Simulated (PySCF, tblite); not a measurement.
# C₃H₁₃GeN₃Si: geometry, infrared bands and NMR shifts

What infrared bands and NMR shifts should C₃H₁₃GeN₃Si (`C=N[Si@H]([NH][GeH3])N(C)C`) show?

The runs use tblite 0.8.0 and PySCF 2.14.0, with density-fitted response routines of our own; the level of theory stands in each step. All values are computed, except where a source is named. Atoms are numbered from 0 throughout.

## (1) The starting structure

21 atoms, charge 0, multiplicity 1; geometry from: force field or distance geometry start.

Bonds of the start (Å): C0–N1 1.28, N1–Si2 1.76, Si2–N3 1.80, N3–Ge4 1.86, Si2–N5 1.78, N5–C6 1.42, N5–C7 1.44, C0–H8 1.09, C0–H9 1.10, Si2–H10 1.49, N3–H11 1.03, Ge4–H12 1.55, Ge4–H13 1.55, Ge4–H14 1.56, C6–H15 1.11, C6–H16 1.11, C6–H17 1.12, C7–H18 1.13, C7–H19 1.12, C7–H20 1.11.

## (2) Geometry optimisation with GFN2-xTB

The job: settings as JSON, then the geometry in Å.

```
{"job": {"kind": "relax", "xc": "GFN2-xTB", "basis": "xTB"}, "charge": 0, "multiplicity": 1}
C      0.012600    -0.699700     2.422200
N      0.774300    -0.918400     1.417600
Si     0.004500    -1.048700    -0.160000
N      1.296600    -1.143000    -1.405200
Ge     2.759300    -0.072600    -0.970500
N     -1.011300     0.351700    -0.579600
C     -2.409800     0.083400    -0.623100
C     -0.621000     1.570400     0.088300
H     -1.066200    -0.585300     2.334000
H      0.466700    -0.619600     3.416700
H     -0.793000    -2.309200    -0.114300
H      0.955200    -0.939200    -2.357500
H      3.154000     0.798400    -2.187900
H      2.517000     0.796300     0.292000
H      3.908200    -1.044200    -0.565200
H     -2.622900    -0.935300    -1.002400
H     -2.927500     0.877200    -1.194800
H     -2.780200     0.082800     0.434900
H     -0.737600     1.512700     1.208900
H     -1.299400     2.382300    -0.292400
H      0.411600     1.877000    -0.162100
```

Started as:

```bash
$ OMP_NUM_THREADS=1 python probes_run.py task.json out
```

The driver reads the jobs from task.json and runs them one after another.

The log of the run:

```text
step      E/eV     max force
  0    -693.04777    2.018
  1    -693.23539    1.646
  2    -693.32913    0.784
  3    -693.38987    0.666
  4    -693.43165    0.315
  5    -693.44318    0.334
  6    -693.46442    0.273
  7    -693.47624    0.371
  8    -693.49756    0.356
  9    -693.51492    0.307
 10    -693.53679    0.332
 11    -693.55632    0.336
 12    -693.57210    0.330
 13    -693.58588    0.264
 14    -693.60058    0.277
 15    -693.61370    0.231
 16    -693.62372    0.235
 17    -693.62957    0.204
 18    -693.63289    0.158
 19    -693.63620    0.138
 20    -693.63931    0.162
 21    -693.64183    0.125
 22    -693.64403    0.108
 23    -693.64629    0.150
 24    -693.64892    0.202
 25    -693.65157    0.185
 26    -693.65347    0.120
 27    -693.65507    0.092
 28    -693.65698    0.117
 29    -693.66059    0.169
 30    -693.66300    0.155
 31    -693.66523    0.088
 32    -693.66688    0.107
 33    -693.66882    0.151
 34    -693.67116    0.146
 35    -693.67330    0.101
 36    -693.67494    0.099
 37    -693.67664    0.115
 38    -693.67870    0.155
 39    -693.68113    0.128
 40    -693.68373    0.115
 41    -693.68630    0.132
 42    -693.68916    0.179
 43    -693.69263    0.200
 44    -693.69642    0.194
 45    -693.69861    0.267
 46    -693.70278    0.129
 47    -693.70724    0.193
 48    -693.71351    0.151
 49    -693.71710    0.124
 50    -693.72030    0.134
 51    -693.72391    0.241
 52    -693.72780    0.228
 53    -693.73298    0.186
 54    -693.74015    0.273
 55    -693.74344    0.187
 56    -693.74806    0.192
 57    -693.75192    0.123
 58    -693.75392    0.199
 59    -693.75671    0.142
 60    -693.75995    0.173
 61    -693.76679    0.210
 62    -693.77062    0.254
 63    -693.77463    0.157
 64    -693.77768    0.164
 65    -693.78213    0.130
 66    -693.78723    0.137
 67    -693.79304    0.171
 68    -693.79930    0.185
 69    -693.80418    0.154
 70    -693.80482    0.549
 71    -693.81130    0.155
 72    -693.81433    0.147
 73    -693.81831    0.106
 74    -693.82032    0.113
 75    -693.82193    0.097
 76    -693.82379    0.086
 77    -693.82562    0.084
 78    -693.82686    0.093
 79    -693.82769    0.070
 80    -693.82818    0.052
 81    -693.82859    0.049
 82    -693.82902    0.056
 83    -693.82962    0.066
 84    -693.83037    0.081
 85    -693.83120    0.071
 86    -693.83196    0.075
 87    -693.83269    0.074
 88    -693.83348    0.077
 89    -693.83427    0.073
 90    -693.83491    0.051
 91    -693.83545    0.057
 92    -693.83608    0.068
 93    -693.83689    0.087
 94    -693.83784    0.079
 95    -693.83862    0.069
 96    -693.83914    0.036
 97    -693.83943    0.049
 98    -693.83967    0.036
 99    -693.83988    0.028
100    -693.84007    0.030
101    -693.84024    0.028
102    -693.84035    0.020
103    -693.84042    0.021
104    -693.84048    0.022
105    -693.84057    0.025
106    -693.84069    0.028
107    -693.84084    0.034
108    -693.84102    0.034
109    -693.84128    0.034
110    -693.84160    0.048
111    -693.84195    0.045
112    -693.84228    0.040
113    -693.84261    0.043
114    -693.84298    0.049
115    -693.84344    0.051
116    -693.84394    0.055
117    -693.84437    0.035
118    -693.84471    0.051
119    -693.84497    0.058
120    -693.84522    0.041
121    -693.84543    0.036
122    -693.84561    0.033
123    -693.84579    0.036
124    -693.84615    0.048
125    -693.84628    0.045
126    -693.84643    0.036
127    -693.84654    0.025
128    -693.84671    0.029
129    -693.84691    0.032
130    -693.84715    0.030
131    -693.84740    0.033
132    -693.84764    0.035
133    -693.84789    0.045
134    -693.84812    0.052
135    -693.84835    0.037
136    -693.84859    0.040
137    -693.84888    0.038
138    -693.84921    0.055
139    -693.84969    0.062
140    -693.85011    0.068
141    -693.85044    0.057
142    -693.85069    0.043
143    -693.85094    0.054
144    -693.85121    0.049
145    -693.85148    0.037
146    -693.85173    0.041
147    -693.85198    0.050
148    -693.85231    0.054
149    -693.85282    0.046
150    -693.85328    0.032
151    -693.85350    0.032
152    -693.85367    0.029
153    -693.85384    0.036
154    -693.85408    0.044
155    -693.85436    0.042
156    -693.85461    0.052
157    -693.85478    0.043
158    -693.85495    0.040
159    -693.85516    0.035
160    -693.85534    0.037
161    -693.85546    0.029
162    -693.85556    0.026
163    -693.85566    0.023
164    -693.85580    0.031
165    -693.85597    0.031
166    -693.85614    0.025
167    -693.85628    0.023
168    -693.85638    0.024
169    -693.85646    0.025
170    -693.85652    0.019
171    -693.85658    0.017
172    -693.85663    0.015
173    -693.85667    0.015
174    -693.85669    0.013
175    -693.85671    0.011
176    -693.85673    0.009
```

Along the way: (not every step is listed)

| step | energy from step 0 (eV) | largest force (eV/Å) |
| --- | --- | --- |
| 0 | 0.0000 | 2.0184 |
| 1 | -0.1876 | 1.6465 |
| 2 | -0.2814 | 0.7843 |
| 3 | -0.3421 | 0.6660 |
| 4 | -0.3839 | 0.3150 |
| 5 | -0.3954 | 0.3342 |
| 6 | -0.4167 | 0.2728 |
| 7 | -0.4285 | 0.3714 |
| 8 | -0.4498 | 0.3564 |
| 24 | -0.6011 | 0.2019 |
| 40 | -0.6360 | 0.1148 |
| 56 | -0.7003 | 0.1916 |
| 72 | -0.7666 | 0.1475 |
| 88 | -0.7857 | 0.0775 |
| 104 | -0.7927 | 0.0221 |
| 120 | -0.7975 | 0.0413 |
| 136 | -0.8008 | 0.0399 |
| 152 | -0.8059 | 0.0294 |
| 168 | -0.8086 | 0.0243 |
| 171 | -0.8088 | 0.0171 |
| 172 | -0.8089 | 0.0154 |
| 173 | -0.8089 | 0.0154 |
| 174 | -0.8089 | 0.0135 |
| 175 | -0.8089 | 0.0111 |
| 176 | -0.8090 | 0.0091 |

Distances of close pairs at the start and the end, largest changes first:

| bond | before (Å) | after (Å) | change (Å) |
| --- | --- | --- | --- |
| Si2–N3 | 1.797 | 1.721 | -0.075 |
| Ge4–H13 | 1.552 | 1.491 | -0.061 |
| Si2–N5 | 1.780 | 1.720 | -0.061 |
| N3–Ge4 | 1.864 | 1.806 | -0.058 |
| Ge4–H14 | 1.558 | 1.501 | -0.058 |
| Ge4–H12 | 1.548 | 1.503 | -0.045 |
| C7–H18 | 1.128 | 1.096 | -0.032 |
| C0–N1 | 1.280 | 1.248 | -0.031 |

The end geometry stands in the next job.

## (3) Infrared spectrum with GFN2-xTB

The job: settings as JSON, then the geometry in Å.

```
{"job": {"kind": "ir", "xc": "GFN2-xTB", "basis": "xTB"}, "charge": 0, "multiplicity": 1}
C      0.377407    -1.426912     2.280818
N      0.593363    -0.729855     1.268222
Si    -0.079797    -0.777423    -0.333453
N      1.328404    -0.366677    -1.234406
Ge     2.927778    -0.078545    -0.446464
N     -1.299433     0.415256    -0.550702
C     -2.609239     0.212915     0.005403
C     -0.986757     1.806756    -0.752061
H     -0.280238    -2.301714     2.307000
H      0.870162    -1.177788     3.217925
H     -0.674840    -2.050421    -0.758412
H      1.291464    -0.513832    -2.226480
H      3.885956     0.217183    -1.566330
H      2.835304     1.089203     0.475981
H      3.409136    -1.287389     0.300975
H     -2.824438    -0.851618     0.052497
H     -3.359717     0.696591    -0.626311
H     -2.695098     0.629805     1.017267
H     -1.058748     2.378350     0.180738
H     -1.684854     2.241469    -1.474452
H      0.025265     1.891588    -1.138226
```

The log of the run:

```text
mode    cm-1     km/mol
  1      25.0      0.09
  2      39.2      0.19
  3      56.8      1.61
  4      74.7      2.62
  5     123.9     16.35
  6     151.6     11.72
  7     169.2     42.00
  8     180.6      6.90
  9     193.2      2.28
 10     200.3      0.30
 11     217.2     18.50
 12     252.5      6.42
 13     276.7     16.69
 14     361.4     19.11
 15     390.9     30.28
 16     505.6     23.92
 17     531.8     83.25
 18     563.6     85.39
 19     595.6     17.59
 20     660.8     59.80
 21     668.5    193.54
 22     730.0    142.21
 23     763.7    111.86
 24     776.4    478.15
 25     826.1    172.61
 26     845.2    121.47
 27     936.8    172.34
 28     999.3      8.80
 29    1037.6    121.99
 30    1056.6      0.64
 31    1090.2      1.05
 32    1125.5    112.96
 33    1128.6     89.26
 34    1150.3     33.08
 35    1215.6     46.35
 36    1306.9     66.08
 37    1410.5      1.57
 38    1423.5      0.60
 39    1451.9      0.59
 40    1476.7      2.42
 41    1488.9      4.86
 42    1497.8      5.86
 43    1508.8      2.36
 44    1751.7     97.39
 45    1940.1    204.61
 46    2001.9    507.61
 47    2062.0    409.11
 48    2202.9    367.20
 49    2861.5    107.11
 50    2879.7     70.03
 51    2896.4     59.34
 52    2937.2     55.55
 53    2947.7     98.52
 54    2968.9     45.35
 55    3029.9     40.90
 56    3036.6     23.42
 57    3506.6      1.23
```

The strongest bands and the atoms that carry them (share of the mass-weighted mode):

| cm⁻¹ | km/mol | atoms |
| --- | --- | --- |
| 668 | 193.5 | H10 50 %, N3 23 % |
| 776 | 478.1 | Si2 25 %, H12 22 %, H13 14 % |
| 826 | 172.6 | H12 52 %, H13 28 %, H14 18 % |
| 937 | 172.3 | N3 45 %, Si2 26 %, H11 19 % |
| 1940 | 204.6 | H12 49 %, H14 43 % |
| 2002 | 507.6 | H14 55 %, H12 43 % |
| 2062 | 409.1 | H13 89 % |
| 2203 | 367.2 | H10 97 % |

## (4) Shielding tensors: PBE0/pcSseg-1

The job, as its differences from that of step 3:

```diff
@@ -1,2 +1,2 @@
-{"job": {"kind": "ir", "xc": "GFN2-xTB", "basis": "xTB"}, "charge": 0, "multiplicity": 1}
+{"job": {"kind": "nmr", "xc": "PBE0", "basis": "pcSseg-1"}, "charge": 0, "multiplicity": 1}
 C      0.377407    -1.426912     2.280818
```

Level: GIAO PBE0/pcSseg-1 NMR shielding, non-relativistic, gas phase.

The log of the run:

```text
coarse grid: 76864 points
cycle   1  E = -2651.8184696099  dE =  1.936e-01  |g| = 1.033e+00  |ddm| = 4.168e+00
cycle   2  E = -2651.6650764066  dE =  1.534e-01  |g| = 1.289e+00  |ddm| = 1.574e+00
cycle   3  E = -2651.9252500883  dE = -2.602e-01  |g| = 2.662e-01  |ddm| = 1.160e+00
cycle   4  E = -2651.9396773144  dE = -1.443e-02  |g| = 8.029e-02  |ddm| = 2.277e-01
cycle   5  E = -2651.9406330303  dE = -9.557e-04  |g| = 2.453e-02  |ddm| = 6.616e-02
cycle   6  E = -2651.9407584395  dE = -1.254e-04  |g| = 5.399e-03  |ddm| = 2.303e-02
cycle   7  E = -2651.9407637206  dE = -5.281e-06  |g| = 6.963e-04  |ddm| = 4.749e-03
final grid: 161400 points
cycle   8  E = -2651.9407882309  dE = -1.009e-07  |g| = 7.095e-04  |ddm| = 2.618e-03
cycle   9  E = -2651.9407881046  dE =  1.263e-07  |g| = 1.081e-03  |ddm| = 1.492e-03
cycle  10  E = -2651.9407883283  dE = -2.237e-07  |g| = 1.526e-04  |ddm| = 8.952e-04
cycle  11  E = -2651.9407883330  dE = -4.644e-09  |g| = 4.372e-05  |ddm| = 1.352e-04
cycle  12  E = -2651.9407883333  dE = -2.983e-10  |g| = 8.325e-06  |ddm| = 3.302e-05
converged SCF energy = -2651.9407883333

GIAO shielding tensors (ppm)
atom      isotropic    diamagn.    paramagn.     s11        s22        s33       span
  0 C       16.979     252.675    -235.697    -76.204     -3.594    130.735    206.939
  1 N     -159.899     337.075    -496.974   -544.292   -194.023    258.617    802.909
  2 Si     383.332     885.254    -501.923    344.721    393.424    411.850     67.129
  3 N      261.887     328.464     -66.577    230.183    251.125    304.352     74.169
  4 Ge    1487.458    2754.725   -1267.267   1351.628   1463.874   1646.871    295.242
  5 N      224.881     330.777    -105.896    199.293    217.158    258.193     58.899
  6 C      150.042     244.702     -94.660    124.430    139.917    185.778     61.348
  7 C      149.155     246.911     -97.756    124.479    138.904    184.081     59.602
  8 H       23.117      30.480      -7.363     20.637     22.104     26.610      5.973
  9 H       23.227      29.728      -6.501     21.661     22.803     25.216      3.555
 10 H       26.638      32.614      -5.977     22.532     25.199     32.182      9.651
 11 H       32.133      33.994      -1.861     22.353     29.017     45.027     22.674
 12 H       27.360      28.262      -0.902     20.542     22.705     38.831     18.289
 13 H       26.985      29.703      -2.718     19.990     23.269     37.697     17.706
 14 H       27.471      28.693      -1.223     20.265     23.008     39.139     18.873
 15 H       29.027      30.597      -1.570     24.527     27.288     35.265     10.738
 16 H       29.249      28.796       0.452     24.532     26.599     36.616     12.084
 17 H       29.462      30.276      -0.814     24.353     27.587     36.446     12.094
 18 H       29.433      31.489      -2.056     25.064     27.028     36.206     11.142
 19 H       29.386      30.019      -0.633     24.882     26.691     36.586     11.704
 20 H       27.841      32.310      -4.469     21.905     30.006     31.611      9.707
```

It took 1.7 min on 1 thread of Arm Neoverse N1, shared host; peak memory 1 GiB.

The references, computed at this level on geometries of the same kind, shield at (ppm): 1H TMS 31.72, 13C TMS 186.9, 29Si TMS 349.2, 15N NH3 267.7, 73Ge GeMe4 1331. Their shielding less the atom's gives the shift. The references are single molecules in the gas phase, so shifts against H2O, NH3, PH3, H3PO4 or CFCl3 are not on the usual liquid scales and can be off by tens of ppm. Atoms listed in one row are averaged.

| atoms | environment | σ (ppm) | δ (ppm) |
| --- | --- | --- | --- |
| C0 | C=N carbon | 17.0 | 169.9 |
| C6, C7 | methyl carbon bonded to N | 149.6 | 37.3 |
| H8 | hydrogen on a C=N carbon | 23.12 | 8.60 |
| H9 | hydrogen on a C=N carbon | 23.23 | 8.49 |
| H10 | hydrogen on a silicon bonded to 3 N | 26.64 | 5.08 |
| H12, H13, H14 | hydrogen on a germanium bonded to N | 27.27 | 4.45 |
| H15, H16, H17, H18, H19, H20 | hydrogen on a methyl carbon bonded to N | 29.07 | 2.65 |
| H11 | hydrogen on a nitrogen bonded to Ge, Si | 32.13 | -0.42 |
| N1 | imine nitrogen | -159.9 | 427.6 |
| N5 | nitrogen bonded to 2 C, Si | 224.9 | 42.8 |
| N3 | nitrogen bonded to Ge, Si, H | 261.9 | 5.8 |
| Si2 | silicon bonded to 3 N, H | 383.3 | -34.2 |
| Ge4 | germanium bonded to N, 3 H | 1487 | -156 |

The run also stored atomic charges by several schemes (e):

| atoms | Mulliken | IAO | Hirshfeld | ESP fit |
| --- | --- | --- | --- | --- |
| C0 | 0.06 | -0.07 | 0.03 | 0.13 |
| N1 | -0.60 | -0.54 | -0.22 | -0.41 |
| Si2 | 1.09 | 1.20 | 0.42 | 0.73 |
| N3 | -0.90 | -0.92 | -0.33 | -0.70 |
| Ge4 | 0.47 | 0.64 | 0.33 | 0.40 |
| N5 | -0.78 | -0.51 | -0.18 | -0.22 |
| C6, C7 | -0.08 | -0.30 | -0.07 | -0.41 |

Mayer bond orders: C0–N1 1.99, N1–Si2 0.86, Si2–N3 0.98, N3–Ge4 0.83, Si2–N5 1.00, N5–C6 0.97, N5–C7 0.96.

## (5) Summary of results

| quantity | value |
| --- | --- |
| strongest single infrared mode (GFN2-xTB) | 2002 cm⁻¹, 508 km/mol |
| zero-point energy (GFN2-xTB) | 97.9 kcal/mol |
| 13C shifts against TMS (PBE0/pcSseg-1, means over atoms taken as alike) | 169.9, 37.3 ppm |
| 1H shifts against TMS (PBE0/pcSseg-1, means over atoms taken as alike) | 8.60, 8.49, 5.08, 4.45, 2.65, -0.42 ppm |
| 15N shifts against NH3 (PBE0/pcSseg-1) | 427.6, 42.8, 5.8 ppm |
| 29Si shifts against TMS (PBE0/pcSseg-1) | -34.2 ppm |
| 73Ge shifts against GeMe4 (PBE0/pcSseg-1) | -156 ppm |

What this shows: Over 176 steps the energy fell by 0.809 eV; of the close pairs, Si2–N3 changed most, 1.797 to 1.721 Å. All 57 modes are real, so the xTB geometry is a minimum. The strongest single mode, at 2002 cm⁻¹, moves mainly H14 and H12. GFN2-xTB is a fitted tight-binding method: band positions and strengths are rough. Its intensities can rank the bands wrongly. At PBE0/pcSseg-1: The widest tensor belongs to N1: span 803 ppm, with a paramagnetic part of -497 ppm. Spin-orbit coupling is left out, which matters for shieldings and couplings at and beside the heavy atoms.
